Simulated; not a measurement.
# SiBrF2 radical: geometry optimisation

The task: find the minimum of SiBrF2 radical nearest to the start.

Program: an electronic-structure code. Level of theory: UKS PBE0-D4/def2-TZVP. These are calculated values, not measurements.

### Step 1. The system as given

SMILES `F[Si](F)Br`, 4 atoms, charge 0, spin multiplicity 2.

Atoms are counted from 1 here; the program's logs count them from 0.

Bond lengths: F1–Si2 1.631 Å, Si2–F3 1.631 Å, Si2–Br4 2.237 Å. Angles: F1–Si2–F3 106.3°, F1–Si2–Br4 109.3°, F3–Si2–Br4 109.3°.

Geometry (Å):

```xyz
4
charge 0, multiplicity 2
F     1.3960    0.1527    0.7821
Si    0.2517   -0.3801   -0.2515
F    -0.8292   -1.2080    0.6474
Br   -0.7629    1.3749   -1.1983
```

### Step 2. Relaxation

File input.yaml:

```yaml
crystal:
  periodic: [false, false, false]
  atoms:
    - { symbol: F, position_ang: [1.396045, 0.15269, 0.78205] }
    - { symbol: Si, position_ang: [0.251702, -0.380071, -0.251467] }
    - { symbol: F, position_ang: [-0.829214, -1.207968, 0.647385] }
    - { symbol: Br, position_ang: [-0.762934, 1.374949, -1.198268] }
magnetization:
  spin_polarized: true
  initial_magnetization: 1
basis:
  gaussian: { orbitals: def2-TZVP }
hamiltonian:
  xc: pbe0
  dispersion: d4
output:
  forces: true
relax:
  f_tol: 0.003
  max_steps: 120
```

Command:

```console
$ dft run input.yaml --threads 1 --pin off --max-ram 2560MiB --backend cpu --events-out ev --progress --plain --runs-dir out
```

Log:

```text
Warning: RAYON_NUM_THREADS=1 ignored (pool sized by the plan → 1); use --threads N
The last accepted step is kept in <dir> (removed where the run ends without a failure and the disk answers)
Engine: dft, aarch64-unknown-linux-gnu
Functional definition: PBE0
  parameter a = 0.25
  parameter kappa = 0.804
  parameter beta = 0.06672455060314922
  exchange = (1 - a)*pbe_x(kappa = kappa, mu = beta*pi^2/3) + a*exact_x
  correlation = pbe_c(beta = beta)
993 factors; their error is unknown
mean field evaluation 1: about -83343.8476 eV, gradient 3.1e1 eV
mean field evaluation 2: about -83338.2704 eV, gradient 5.5e1 eV
mean field evaluation 4: about -83346.7485 eV, gradient 9.2e-1 eV
mean field evaluation 8: about -83347.2450 eV, gradient 5.7e-2 eV
mean field evaluation 16: about -83347.2450 eV, gradient 6.3e-5 eV
mean field -83347.24498215 eV, -3062.9547583022 hartree, gradient 6.3e-5 eV, S^2 0.752561; 0 other end points of the search recorded, 0 dependent functions left out
the calculation of the forces begins
reference -83347.24500531 eV, -3062.9547591536 hartree; 34, 33 occupied and 113, 114 virtual orbitals, 993 factors
relax step   1: F+E_penalty+E_count = -83347.32806025 eV  Δ(F+E_penalty+E_count) = +0.000e0 eV  max|allowed force component| = 1.471e0 eV/Å  Δτ_max = 0.0000 Å  (28 SCF iters, accepted)
these checks for a lower state are left out or cut short: starts, cluster_reference, orbital_swaps, neighbouring_geometries, increment
993 factors; their error is unknown
mean field -83347.29603906 eV, -3062.9566346090 hartree, gradient 2.4e-5 eV, S^2 0.752312; 0 other end points of the search recorded, 0 dependent functions left out
the calculation of the forces begins
reference -83347.29606227 eV, -3062.9566354622 hartree; 34, 33 occupied and 113, 114 virtual orbitals, 993 factors
relax step   2: F+E_penalty+E_count = -83347.37966576 eV  Δ(F+E_penalty+E_count) = -5.161e-2 eV  max|allowed force component| = 1.080e0 eV/Å  Δτ_max = 0.0342 Å  (32 SCF iters, accepted)
these checks for a lower state are left out or cut short: starts, cluster_reference, orbital_swaps, neighbouring_geometries, increment
993 factors; their error is unknown
mean field -83347.31586906 eV, -3062.9573633483 hartree, gradient 8.9e-6 eV, S^2 0.752150; 0 other end points of the search recorded, 0 dependent functions left out
the calculation of the forces begins
reference -83347.31589242 eV, -3062.9573642065 hartree; 34, 33 occupied and 113, 114 virtual orbitals, 993 factors
relax step   3: F+E_penalty+E_count = -83347.39955557 eV  Δ(F+E_penalty+E_count) = -1.989e-2 eV  max|allowed force component| = 3.568e-1 eV/Å  Δτ_max = 0.0361 Å  (32 SCF iters, accepted)
these checks for a lower state are left out or cut short: starts, cluster_reference, orbital_swaps, neighbouring_geometries, increment
993 factors; their error is unknown
mean field evaluation 32: about -83346.8305 eV, gradient 1.2e-2 eV
mean field -83347.32144909 eV, -3062.9575684104 hartree, gradient 1.7e-5 eV, S^2 0.752204; 0 other end points of the search recorded, 0 dependent functions left out
the calculation of the forces begins
reference -83347.32147244 eV, -3062.9575692686 hartree; 34, 33 occupied and 113, 114 virtual orbitals, 993 factors
relax step   4: F+E_penalty+E_count = -83347.40526416 eV  Δ(F+E_penalty+E_count) = -5.709e-3 eV  max|allowed force component| = 7.871e-2 eV/Å  Δτ_max = 0.0235 Å  (32 SCF iters, accepted)
these checks for a lower state are left out or cut short: starts, cluster_reference, orbital_swaps, neighbouring_geometries, increment
993 factors; their error is unknown
mean field -83347.32167728 eV, -3062.9575767963 hartree, gradient 2.2e-5 eV, S^2 0.752221; 0 other end points of the search recorded, 0 dependent functions left out
the calculation of the forces begins
reference -83347.32170064 eV, -3062.9575776548 hartree; 34, 33 occupied and 113, 114 virtual orbitals, 993 factors
relax step   5: F+E_penalty+E_count = -83347.40546085 eV  Δ(F+E_penalty+E_count) = -1.967e-4 eV  max|allowed force component| = 4.965e-2 eV/Å  Δτ_max = 0.0027 Å  (33 SCF iters, accepted)
these checks for a lower state are left out or cut short: starts, cluster_reference, orbital_swaps, neighbouring_geometries, increment
993 factors; their error is unknown
mean field -83347.32176267 eV, -3062.9575799345 hartree, gradient 2.2e-5 eV, S^2 0.752218; 0 other end points of the search recorded, 0 dependent functions left out
the calculation of the forces begins
reference -83347.32178605 eV, -3062.9575807935 hartree; 34, 33 occupied and 113, 114 virtual orbitals, 993 factors
relax step   6: F+E_penalty+E_count = -83347.40554124 eV  Δ(F+E_penalty+E_count) = -8.040e-5 eV  max|allowed force component| = 2.021e-2 eV/Å  Δτ_max = 0.0020 Å  (33 SCF iters, accepted)
these checks for a lower state are left out or cut short: starts, cluster_reference, orbital_swaps, neighbouring_geometries, increment
993 factors; their error is unknown
mean field -83347.32178178 eV, -3062.9575806365 hartree, gradient 2.2e-5 eV, S^2 0.752223; 0 other end points of the search recorded, 0 dependent functions left out
the calculation of the forces begins
reference -83347.32180516 eV, -3062.9575814956 hartree; 34, 33 occupied and 113, 114 virtual orbitals, 993 factors
relax step   7: F+E_penalty+E_count = -83347.40556058 eV  Δ(F+E_penalty+E_count) = -1.933e-5 eV  max|allowed force component| = 6.870e-4 eV/Å  Δτ_max = 0.0011 Å  (33 SCF iters, accepted)
993 factors; their error is unknown
mean field evaluation 64: about -83347.3218 eV, gradient 2.2e-5 eV
mean field -83347.32178178 eV, -3062.9575806365 hartree, gradient 2.2e-5 eV, S^2 0.752223; 1 other end points of the search recorded, 0 dependent functions left out
the calculation of the forces begins
reference -83347.32180516 eV, -3062.9575814956 hartree; 34, 33 occupied and 113, 114 virtual orbitals, 993 factors
Total energy: -83347.40558396 eV, -3062.9606603098 hartree
Atom 0 at     1.361891     0.144598     0.763563 Å, force     0.000376     0.000472     0.000197 eV/Å
Atom 1 at     0.249163    -0.376854    -0.238521 Å, force     0.000068    -0.000077    -0.000687 eV/Å
Atom 2 at    -0.805086    -1.179844     0.632119 Å, force    -0.000592    -0.000126     0.000131 eV/Å
Atom 3 at    -0.750369     1.351700    -1.177461 Å, force     0.000148    -0.000269     0.000358 eV/Å
Dipole moment:     0.045223    -0.054813    -0.193233 e Å
```

Run time: 76 s. Hardware: 1 thread of Arm Neoverse V2, shared host; peak memory 0.41 GiB.

Relaxation path:

```tsv
step	energy from step 1 (eV)	largest force component (eV/Å)
1	0.0000	1.4714
2	-0.0516	1.0804
3	-0.0715	0.3568
4	-0.0772	0.0787
5	-0.0774	0.0497
6	-0.0775	0.0202
7	-0.0775	0.0007
```

Bonds that changed most:

```tsv
bond	before (Å)	after (Å)	change (Å)
Si2–F3	1.631	1.586	-0.046
F1–Si2	1.631	1.586	-0.046
Si2–Br4	2.237	2.206	-0.031
```

### Step 3. Results

| quantity | value |
| --- | --- |
| energy gained | 0.0775 eV |
| root mean square move | 0.034 Å |
| dipole moment | 0.99 D |

Bond lengths: F1–Si2 1.586 Å, Si2–F3 1.586 Å, Si2–Br4 2.206 Å. Angles: F1–Si2–F3 106.6°, F1–Si2–Br4 109.2°, F3–Si2–Br4 109.2°. No frequencies were computed here.
